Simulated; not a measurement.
# SrTlF3: one candidate of a structure search

Aim: relax a trial structure of SrTlF3 and see where it ends.

Computed with an electronic-structure code (DFT PBE, scalar-relativistic, plane waves, PAW, unless a step's input says otherwise).

## Step 1: The starting structure

The structure is trigonal, space group R-3m (No. 166). The conventional cell has a = 6.231 Å, b = 6.231 Å, c = 7.711 Å, α = 90.00°, β = 90.00°, γ = 120.00°. Around Sr (site symmetry -3m) lie 6 F at 2.21 Å. Tl (site symmetry -3m) is surrounded by 12 F at 3.12 to 3.14 Å. F (site symmetry 2/m) is surrounded by 2 Sr at 2.21 Å and 4 Tl at 3.12 to 3.14 Å.

As a file:

```
Sr Tl F
1.0
     3.11530    1.79862    2.57032
    -3.11530    1.79862    2.57032
     0.00000   -3.59724    2.57032
Sr Tl F
1 1 3
Direct
  0.50000 0.50000 0.50000
  0.00000 0.00000 0.00000
  0.00000 0.50000 0.50000
  0.50000 0.00000 0.50000
  0.50000 0.50000 0.00000
```

The cell is invented: species swapped into a database cell of FeBiO3 (R-3m, No. 166), with Sr on the Fe sites, Tl on the Bi sites and F on the O sites. Its size is a rough estimate.

## Step 2: The guess as it stands, on a coarse mesh

input.yaml reads:

```yaml
crystal:
  lattice:
    - [3.11530385, 1.79862151, 2.57032018]
    - [-3.11530385, 1.79862151, 2.57032018]
    - [0.0, -3.59724303, 2.57032018]
  atoms:
    - { symbol: Sr, position: [0.5, 0.5, 0.5] }
    - { symbol: Tl, position: [0.0, 0.0, 0.0] }
    - { symbol: F, position: [0.0, 0.5, 0.5] }
    - { symbol: F, position: [0.5, 0.0, 0.5] }
    - { symbol: F, position: [0.5, 0.5, 0.0] }
basis:
  ecutwfc: 420
kpoints:
  mp_grid: { grid: [6, 6, 6] }
hamiltonian:
  xc: pbe
scf:
  occupations: { method: gaussian, width: 0.1 }
  lower_state_search: "off"
output:
  forces: true
  stress: true
  eigenvalues: true
```

Run with:

```sh
$ dft run input.yaml --threads 1 --pin off --max-ram 2560MiB --backend cpu --events-out ev --progress --plain --runs-dir out
```

The program printed:

```text
Warning: RAYON_NUM_THREADS=1 ignored (pool sized by the plan → 1); use --threads N
Engine: dft, x86_64-unknown-linux-gnu
Pseudopotentials: kind: paw
Pseudopotential: Sr, paw, valence charge 10, recommended cutoff 420 eV (normal), Sr.paw
Pseudopotential: Tl, paw, valence charge 13, recommended cutoff 420 eV (normal), Tl.paw
Pseudopotential: F, paw, valence charge 7, recommended cutoff 420 eV (normal), F.paw
Functional definition: PBE
  parameter kappa = 0.804
  parameter beta = 0.06672455060314922
  exchange = pbe_x(kappa = kappa, mu = beta*pi^2/3)
  correlation = pbe_c(beta = beta)
Crystal: 5 atoms, lattice volume = 86.413 Å³
Basis set: ecut = 420 eV, 1743 PW (Γ), exchange–correlation on 60×60×60 points (8 copies of the dense FFT grid, shifted against one another)
Bands: 27, of which v1, the nominal top of the filled ones, is band 22 counted from 1 (21 counted from 0)
Symmetry: 12 space group operations
Space group: R-3m (ITA 166), of the structure as read, at distance tolerance 4.4e-5 Å
k-points: 32 of 216
Non-local potential: Sr, projectors of the file, l = 0: 3, l = 1: 2, l = 2: 2
Non-local potential: Tl, projectors of the file, l = 0: 2, l = 1: 2, l = 2: 2, l = 3: 1
Non-local potential: F, projectors of the file, l = 0: 2, l = 1: 2, l = 2: 1
PAW form: soft (Blöchl's): semilocal exchange-correlation on the pseudo side does not see the compensation charge
PAW one-centre angular grid: Sr, 110 points (default); XC on 64 Gauss nodes
PAW one-centre angular grid: Tl, 590 points (default); XC on 64 Gauss nodes
PAW one-centre angular grid: F, 110 points (default); XC on 64 Gauss nodes
Initial density: superposition of atomic densities (neutral atoms: chi_scale 0, normalization atom), corrected by the library's trained network
Initial wavefunctions: pseudopotential atomic-orbital guess
Functional: x = pbe(κ = 0.804, μ = 0.2195149727645171), c = pbe(β = 0.06672455060314922)
SCF iter   1: F=—  HF=-17419.006663 eV  |F-HF|=—  |Δ(HF+E_count)|=         —  Δρ=1.09e-3  dr2=4.66e-4  ethr=1.77e-3  ⟨swp⟩=7.5  Hψ=4845  notcnv=0
preconditioner: auto → Resta (q_TF=auto, 2.438 Å⁻¹)  ε∞=3.9  [insulator: Δε(μ)=4.389 eV  Ē_g=15.277 eV  σ=0.100 eV  W_gap=1.00  n_scr=18 (ndim 8)  ℏωp=25.9 eV  f_vac=0.034  D(μ)=0.00/eV (n_scr^D=0)  ε∞_Penn≈3.9]
SCF iter   2: F=—  HF=-17419.007293 eV  |F-HF|=—  |Δ(HF+E_count)|=   6.30e-4  Δρ=7.39e-4  dr2=3.01e-4  ethr=1.06e-6  ⟨swp⟩=2.9  Hψ=2058  notcnv=0
SCF iter   3: F=—  HF=-17419.007463 eV  |F-HF|=—  |Δ(HF+E_count)|=   1.71e-4  Δρ=7.39e-4  dr2=3.01e-4  ethr=6.85e-7  ⟨swp⟩=2.0  Hψ=1504  notcnv=0
automatic band count: iteration 3 solves 26 bands in place of 27: the levels show a gap, and the empty bands left out lie too high to hold charge; the band table lists the bands solved (type scf.n_extra_bands for more)
SCF iter   4: F=—  HF=-17419.007392 eV  |F-HF|=—  |Δ(HF+E_count)|=   7.16e-5  Δρ=2.05e-4  dr2=2.83e-5  ethr=6.84e-7  ⟨swp⟩=2.0  Hψ=1109  notcnv=0
SCF iter   5: F=—  HF=-17419.006321 eV  |F-HF|=—  |Δ(HF+E_count)|=   1.07e-3  Δρ=4.22e-5  dr2=1.29e-6  ethr=6.43e-8  ⟨swp⟩=2.0  Hψ=1536  notcnv=0
SCF iter   6: F=—  HF=-17419.006321 eV  |F-HF|=—  |Δ(HF+E_count)|=   5.06e-7  Δρ=1.58e-5  dr2=1.77e-7  ethr=2.93e-9  ⟨swp⟩=2.0  Hψ=1402  notcnv=0
SCF iter   7: F=-17419.006321 eV  HF=-17419.006321 eV  |F-HF|=3.91e-8  |Δ(HF+E_count)|=   2.77e-8  Δρ=8.04e-6  dr2=4.82e-8  ethr=2.27e-10  ⟨swp⟩=5.0  Hψ=3529  notcnv=0
SCF 1 converged in 7 iterations: F = -17419.006321 eV  dr2 = 4.82e-8
SCF converged after 7 iterations
Free energy (F): -17419.006321 eV
Harris-Foulkes:  -17419.006321 eV  (|F-HF|=3.91e-8)
Internal energy: -17419.006321 eV  (E = F + TS)
E sigma→0 (E₀):  -17419.006321 eV
Fermi energy:    6.664128 eV
--- Per-component energies (eV) ---
  E_band       = -164.460290
  E_kinetic    = 1210.031965
  E_local      = -3288.796762  (includes V_loc(G=0)·N_el)
  E_nonlocal   = 743.033011
  E_hartree    = 1148.958733
  E_xc         = -649.489590
  E_vxc        = -618.357397  (∫ρ·V_xc dr)
  E_paw        = -13458.547253  (= ΣΔE_a)
  E_vpaw       = -508.302263  (= ΣTr[D̂ρ^β])
  E_aug_tail   = 0.006270  (compensation charges beyond the density's cutoff)
  E_ewald      = -3124.202695
  E_smearing   = -0.000000  (= −TS)
  E_closure    = -0.000000  (closes the sum)
  Σ components = -17419.006321   (vs F -17419.006321, Δ=0.00e0)
--- Forces (eV/Å), atoms counted from 1 ---
  atom   1  Sr     0.00000000    -0.00000000     0.00000000
  atom   2  Tl     0.00000000    -0.00000000     0.00000000
  atom   3  F      0.00000000    -0.00000000     0.00000000
  atom   4  F     -0.00000000    -0.00000000    -0.00000000
  atom   5  F     -0.00000000     0.00000000     0.00000000
  max |Σ_I F_I| component: 2.20e-29 eV/Å
--- Stress (GPa, compression-positive) ---
       15.985899      -0.000000      -0.000000
       -0.000000      15.985899       0.000000
       -0.000000       0.000000      15.873564
  P = ⅓ Tr σ = 15.9485 GPa (159.485 kbar)
--- Band table (eV; the first three rows and the last of 32) ---
  k-point 0: bands = ["-24.8633", "-15.5019", "-15.5019", "-15.3273", "-7.5088", "-7.5088", "-7.5086", "-4.0274", "-4.0274", "-3.9865", "-3.9865", "-3.9845", "1.7300", "2.9333", "2.9396", "2.9396", "3.2008", "3.2008", "3.2154", "4.2590", "4.2590", "4.2713", "12.2992", "12.3197", "12.3197", "14.1923"]
  k-point 1: bands = ["-24.8534", "-15.5732", "-15.5010", "-15.3574", "-7.5030", "-7.5028", "-7.2141", "-4.0333", "-4.0147", "-3.9913", "-3.9905", "-3.9851", "1.4771", "2.9247", "2.9295", "3.1740", "3.1910", "3.1977", "3.3475", "3.7745", "4.2612", "4.2694", "11.1138", "12.0856", "12.0936", "14.2327"]
  k-point 2: bands = ["-24.8334", "-15.7464", "-15.4990", "-15.3755", "-7.4914", "-7.4910", "-6.5882", "-4.0450", "-4.0008", "-4.0007", "-3.9896", "-3.9840", "1.1704", "2.7655", "2.8556", "2.8718", "3.1730", "3.1735", "3.2017", "4.0843", "4.2654", "4.2735", "9.5483", "11.7816", "11.7875", "14.2913"]
  k-point 31: bands = ["-24.7430", "-15.8329", "-15.8197", "-15.8197", "-6.1957", "-6.1957", "-6.1722", "-3.9915", "-3.9915", "-3.9906", "-3.9534", "-3.9534", "1.8309", "1.8339", "1.8339", "2.1728", "2.1728", "2.5027", "2.5979", "3.6323", "3.6392", "3.6392", "10.9289", "10.9763", "10.9763", "16.6142"]
```

Wall time 2.1 s (1 thread of Intel Xeon 6975P-C (Granite Rapids), shared host); peak memory 0.42 GiB.

From the probe: pressure 15.9 GPa, largest force 0.00 eV/Å, gap on this mesh 4.39 eV. A guess like this is first relaxed loosely on the coarse mesh.

[end of part 1 of 3]
